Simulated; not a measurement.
**BaGe3C3: one candidate of a structure search**

The task: take a trial cell of BaGe3C3 to zero force and stress.

Computed with an electronic-structure code (DFT PBE, scalar-relativistic, plane waves, PAW, unless a step's input says otherwise).

### 1 The system as given

It takes space group Pm-3n (No. 223, cubic). The conventional cell has a = 5.437 Å, b = 5.437 Å, c = 5.437 Å, α = 90.00°, β = 90.00°, γ = 90.00°. Around Ba (site symmetry m-3) lie 12 Ge at 3.04 Å and 12 C at 3.04 Å. Around Ge (site symmetry -4m2) lie 4 C at 1.92 Å. C (site symmetry -4m2) has 4 Ge at 1.92 Å as nearest neighbours.

Coordinates:

```cif
data_structure
_symmetry_space_group_name_H-M 'P 1'
_symmetry_Int_Tables_number 1
_cell_length_a 5.4368
_cell_length_b 5.4368
_cell_length_c 5.4368
_cell_angle_alpha 90.000
_cell_angle_beta 90.000
_cell_angle_gamma 90.000
_cell_volume 160.71
loop_
_atom_site_label
_atom_site_type_symbol
_atom_site_fract_x
_atom_site_fract_y
_atom_site_fract_z
_atom_site_occupancy
Ba1 Ba 0.50000 0.50000 0.50000 1
Ba2 Ba 0.00000 0.00000 0.00000 1
Ge1 Ge 0.50000 0.00000 0.75000 1
Ge2 Ge 0.75000 0.50000 0.00000 1
Ge3 Ge 0.00000 0.75000 0.50000 1
Ge4 Ge 0.50000 0.00000 0.25000 1
Ge5 Ge 0.25000 0.50000 0.00000 1
Ge6 Ge 0.00000 0.25000 0.50000 1
C1 C 0.00000 0.50000 0.75000 1
C2 C 0.75000 0.00000 0.50000 1
C3 C 0.50000 0.75000 0.00000 1
C4 C 0.00000 0.50000 0.25000 1
C5 C 0.25000 0.00000 0.50000 1
C6 C 0.50000 0.25000 0.00000 1
```

Recipe of the guess: 4-connected net, two elements alternating, guests in its cages (Pm-3n, No. 223). The dimensions are guesses.

### 2 A first look at the guess

input.yaml

```yaml
crystal:
  lattice:
    - [5.43680262, 0.0, 0.0]
    - [0.0, 5.43680262, 0.0]
    - [0.0, 0.0, 5.43680262]
  atoms:
    - { symbol: Ba, position: [0.5, 0.5, 0.5] }
    - { symbol: Ba, position: [0.0, 0.0, 0.0] }
    - { symbol: Ge, position: [0.5, 0.0, 0.75] }
    - { symbol: Ge, position: [0.75, 0.5, 0.0] }
    - { symbol: Ge, position: [0.0, 0.75, 0.5] }
    - { symbol: Ge, position: [0.5, 0.0, 0.25] }
    - { symbol: Ge, position: [0.25, 0.5, 0.0] }
    - { symbol: Ge, position: [0.0, 0.25, 0.5] }
    - { symbol: C, position: [0.0, 0.5, 0.75] }
    - { symbol: C, position: [0.75, 0.0, 0.5] }
    - { symbol: C, position: [0.5, 0.75, 0.0] }
    - { symbol: C, position: [0.0, 0.5, 0.25] }
    - { symbol: C, position: [0.25, 0.0, 0.5] }
    - { symbol: C, position: [0.5, 0.25, 0.0] }
basis:
  ecutwfc: 420
kpoints:
  mp_grid: { grid: [4, 4, 4] }
hamiltonian:
  xc: pbe
scf:
  occupations: { method: gaussian, width: 0.1 }
  lower_state_search: "off"
output:
  forces: true
  stress: true
  eigenvalues: true
```

Launch:

```console
$ dft run input.yaml --threads 1 --pin off --max-ram 2560MiB --backend cpu --events-out ev --progress --plain --runs-dir out
```

What it wrote, cut to the lines that bear on the results:

```text
[...]
SCF converged after 8 iterations
Free energy (F): -39158.242414 eV
[...]
E sigma→0 (E₀):  -39158.231384 eV
Entropy (-TS):   -0.022059 eV (-1.576 meV/atom)
Fermi energy:    18.036695 eV
[...]
--- Forces (eV/Å), atoms counted from 1 ---
  atom   1  Ba     0.00000000    -0.00000000     0.00000000
  atom   2  Ba    -0.00000000     0.00000000     0.00000000
  atom   3  Ge     0.00000000     0.00000000    -0.00000000
  atom   4  Ge     0.00000000     0.00000000     0.00000000
  atom   5  Ge     0.00000000    -0.00000000     0.00000000
  atom   6  Ge     0.00000000     0.00000000    -0.00000000
  atom   7  Ge     0.00000000    -0.00000000     0.00000000
  atom   8  Ge    -0.00000000    -0.00000000     0.00000000
[...]
--- Stress (GPa, compression-positive) ---
       51.817056      -0.000000       0.000000
        0.000000      51.817056      -0.000000
        0.000000       0.000000      51.817056
  P = ⅓ Tr σ = 51.8171 GPa (518.171 kbar)
--- Band table (eV; the first three rows and the last of 10) ---
[...]
```

Run time: 11 s. Hardware: 1 thread of Arm Neoverse V1, shared host; peak memory 0.47 GiB.

From the probe: pressure 51.8 GPa, largest force 0.00 eV/Å, gap on this mesh none (metal). A guess like this is first relaxed loosely on the coarse mesh.

[end of part 1 of 3]
